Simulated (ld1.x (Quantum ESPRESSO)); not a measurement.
**Platinum: generating and testing a TM potential**

Do these settings give a usable potential? It is generated, then checked for transferability, scattering, ghosts and hardness.

The numbers are computed with ld1.x (Quantum ESPRESSO) 7.5 (PBE, scalar-relativistic, spin-unpolarised reference atom).

### Step 1. Starting point

Typed settings, in words:

```
element                        : platinum (Pt, Z = 78)
type                           : norm-conserving Troullier–Martins (Kleinman–Bylander form)
frozen core                    : [Kr] 4d10 4f14
valence charge                 : 18
reference configuration        : 5s2 5p6 5d9 6s1 6p0
partial waves                  : 5s (bound): rc 1.20 bohr; 5p (bound): rc 1.85 bohr; 5d (bound): rc 2.20 bohr
occupied shells without a wave : 6s
local potential                : all-electron potential smoothed inside 2.15 bohr (lloc = -1)
core correction                : Bessel-smoothed model core inside 1.10 bohr
```

An earlier all-electron run gives the scale for the radii.

All-electron outer shells of the reference configuration (PBE, scalar-relativistic, ld1.x):

| shell | level (eV) | outermost node (bohr) | outermost maximum (bohr) |
| --- | --- | --- | --- |
| 4d | -306.83 | 0.20 | 0.42 |
| 5s | -101.82 | 0.49 | 0.87 |
| 4f | -70.08 | – | 0.38 |
| 5p | -56.02 | 0.53 | 0.98 |
| 5d | -6.14 | 0.57 | 1.26 |
| 6s | -5.66 | 1.14 | 2.38 |
| 6p | -0.84 | 1.36 | 3.69 |

### Step 2. The generation run

The input, Pt.in:

```
 &input
   title='Pt', zed=78., rel=1, dft='PBE', iswitch=3,
   config='[Xe] 4f14 5d9 6s1 6p0',
   nld=3, rlderiv=2.40, eminld=-9.0, emaxld=5.0, deld=0.04
 /
 &inputp
   pseudotype=2, tm=.true., lloc=-1, rcloc=2.15,
   nlcc=.true., new_core_ps=.true., rcore=1.10,
   file_pseudopw='Pt.UPF', file_wfcaegen='ae.wfc', file_wfcncgen='nc.wfc', file_beta='beta', file_chi='chi'
 /
3
5S  1  0   2.00   0.00  1.20  1.20  0.0
5P  2  1   6.00   0.00  1.85  1.85  0.0
5D  3  2   9.00   0.00  2.20  2.20  0.0
 &test
   configts(1)='5s2 5p6 5d9 6s1 6p0'
 /
```

Command:

```
ld1.x < Pt.in > Pt.out
```

The output, Pt.out (without the banner and most projector matrices):

```text
     Program LD1 v.7.5
     --------------------------- All-electron run ----------------------------

     Pt
     scalar relativistic calculation

     atomic number is 78.00
     dft =PBE   lsd =0 sic =0 latt =0  beta=0.20 tr2=1.0E-14
     Exchange-correlation= PBE
                           (   1   4   3   4   0   0   0)
     mesh =1277 r(mesh) =  98.81913 a.u. xmin = -7.00 dx = 0.01250
     1 Ry =  13.60569312 eV, c = 137.03599908

     n l     nl                  e(Ry)          e(Ha)          e(eV)
     1 0     1S 1( 2.00)     -5765.1789     -2882.5894    -78439.2542
     2 0     2S 1( 2.00)     -1012.7710      -506.3855    -13779.4512
     2 1     2P 1( 6.00)      -877.5779      -438.7889    -11940.0552
     3 0     3S 1( 2.00)      -237.8928      -118.9464     -3236.6959
     3 1     3P 1( 6.00)      -198.5305       -99.2653     -2701.1453
     4 0     4S 1( 2.00)       -51.1201       -25.5601      -695.5248
     4 1     4P 1( 6.00)       -38.2145       -19.1072      -519.9347
     3 2     3D 1(10.00)      -155.8883       -77.9441     -2120.9682
     5 0     5S 1( 2.00)        -7.4835        -3.7418      -101.8186
     5 1     5P 1( 6.00)        -4.1173        -2.0586       -56.0182
     4 2     4D 1(10.00)       -22.5518       -11.2759      -306.8335
     4 3     4F 1(14.00)        -5.1506        -2.5753       -70.0775
     5 2     5D 1( 9.00)        -0.4514        -0.2257        -6.1410
     6 0     6S 1( 1.00)        -0.4159        -0.2080        -5.6590
     6 1     6P 1( 0.00)        -0.0618        -0.0309        -0.8404

     final scf error:  8.4E-15 reached in  33 iterations

     Etot =  -36827.040744 Ry,  -18413.520372 Ha, -501057.414987 eV

     Ekin =   41083.472486 Ry,   20541.736243 Ha,  558969.119073 eV
     Encl =  -91527.342179 Ry,  -45763.671089 Ha,-1245292.930048 eV
     Eh   =   14325.193858 Ry,    7162.596929 Ha,  194904.191556 eV
     Exc  =    -708.364909 Ry,    -354.182454 Ha,   -9637.795568 eV

     normalization and overlap integrals

     s(1S/1S) =  1.000000  <r> =   0.0171  <r2> =    0.0004  r(max) =   0.0106
     s(2S/2S) =  1.000000  <r> =   0.0723  <r2> =    0.0062  r(max) =   0.0612
     s(2P/2P) =  1.000000  <r> =   0.0652  <r2> =    0.0052  r(max) =   0.0507
     s(3S/3S) =  1.000000  <r> =   0.1871  <r2> =    0.0400  r(max) =   0.1726
     s(3P/3P) =  1.000000  <r> =   0.1882  <r2> =    0.0411  r(max) =   0.1726
     s(4S/4S) =  1.000000  <r> =   0.4150  <r2> =    0.1944  r(max) =   0.3890
     s(4P/4P) =  1.000000  <r> =   0.4419  <r2> =    0.2219  r(max) =   0.4089
     s(3D/3D) =  1.000000  <r> =   0.1704  <r2> =    0.0340  r(max) =   0.1396
     s(5S/5S) =  1.000000  <r> =   0.9525  <r2> =    1.0184  r(max) =   0.8657
     s(5P/5P) =  1.000000  <r> =   1.1047  <r2> =    1.3824  r(max) =   0.9810
     s(4D/4D) =  1.000000  <r> =   0.4682  <r2> =    0.2534  r(max) =   0.4193
     s(4F/4F) =  1.000000  <r> =   0.5162  <r2> =    0.3247  r(max) =   0.3842
     s(5D/5D) =  1.000000  <r> =   1.6991  <r2> =    3.5189  r(max) =   1.2596
     s(6S/6S) =  1.000000  <r> =   2.9330  <r2> =    9.9362  r(max) =   2.3828
     s(6P/6P) =  1.000000  <r> =   5.0579  <r2> =   31.0052  r(max) =   3.6906

     ------------------------ End of All-electron run ------------------------

     --------------------- Generating NC pseudopotential ---------------------

      Generating local potential from pseudized AE potential:
      Matching radius rcloc =   2.1500

      Local pseudo, rcloc= 2.156 Estimated cut-off energy=     5.45 Ry

      Computing core charge for nlcc:

       r > 1.11 : true rho core
      Core charge pseudized with two Bessel functions
      Integrated core pseudo-charge :   9.75

      Wfc   5S  rcut= 1.213  Using Troullier-Martins method

      Wfc   5P  rcut= 1.856  Using Troullier-Martins method

      Wfc   5D  rcut= 2.211  Using Troullier-Martins method

     ------------------- End of pseudopotential generation -------------------

     [... the all-electron block is printed once more ...]


     Computing logarithmic derivative in   2.39782

       Warning: n=1, l=0 expected 0 nodes, found 1
       Setting wfc to zero for this iteration
       (This warning will only be printed once per wavefunction)

     Computing logarithmic derivative in   2.39782
     Computing the partial wave expansion
     R is outside the sphere for l=    0 j= 0.00
     R is outside the sphere for l=    1 j= 0.00
     R is outside the sphere for l=    2 j= 0.00

     ---------------------- Testing the pseudopotential ----------------------

     Pt
     scalar relativistic calculation

     atomic number is 78.00   valence charge is 18.00
     dft =PBE   lsd =0 sic =0 latt =0  beta=0.20 tr2=1.0E-14
     mesh =1277 r(mesh) =  98.81913 xmin = -7.00 dx = 0.01250

     n l     nl             e AE (Ry)        e PS (Ry)    De AE-PS (Ry)
     1 0     5S   1( 2.00)       -7.48353       -7.48357        0.00004
     2 1     5P   1( 6.00)       -4.11726       -4.11726       -0.00000
     3 2     5D   1( 9.00)       -0.45135       -0.45135        0.00000
     2 0     6S   1( 1.00)       -0.41593       -0.45154        0.03561  !
     3 1     6P   1( 0.00)       -0.06177       -0.05868       -0.00308

     eps = 4.4E-15  iter = 16

     Etot =  -36827.040744 Ry,  -18413.520372 Ha, -501057.414987 eV
     Etotps =  -263.044808 Ry,    -131.522404 Ha,   -3578.906932 eV

     Ekin =      75.423518 Ry,      37.711759 Ha,    1026.189239 eV
     Encl =    -455.874906 Ry,    -227.937453 Ha,   -6202.494076 eV
     Ehrt =     204.053238 Ry,     102.026619 Ha,    2776.285742 eV
     Ecxc =     -48.574197 Ry,     -24.287098 Ha,    -660.885617 eV
     (Ecc =     -20.057934 Ry,     -10.028967 Ha,    -272.902097 eV)
     Epseu=     -38.072461 Ry,     -19.036230 Ha,    -518.002220 eV

     ---------------------- End of pseudopotential test ----------------------
```

Run time: 1.8 s. Hardware: 1 thread, shared host. (Generation and the later configuration tests together.)

All-electron and pseudo partial waves u(r) = r·R(r), from the program's wave files:

```tsv
r (bohr)	5s AE	5s PS
0.110	0.3463	0.0988
0.220	-0.0956	0.2099
0.330	-0.6809	0.3463
0.440	-0.2984	0.5187
0.550	0.3750	0.7273
0.660	0.8954	0.9472
0.770	1.1644	1.1239
0.880	1.2283	1.1989
0.990	1.1619	1.1548
1.100	1.0287	1.0284
1.210	0.8719	0.8719
1.320	0.7170	0.7170
1.430	0.5770	0.5770
1.540	0.4570	0.4570
1.650	0.3577	0.3577
1.760	0.2774	0.2774
1.870	0.2136	0.2136
1.980	0.1635	0.1635
2.090	0.1246	0.1246
2.200	0.0947	0.0947
2.310	0.0717	0.0717
2.420	0.0541	0.0541
2.530	0.0408	0.0408
2.640	0.0307	0.0307
2.750	0.0230	0.0230
2.860	0.0173	0.0173
```

(Continued in part 2 of 2.)
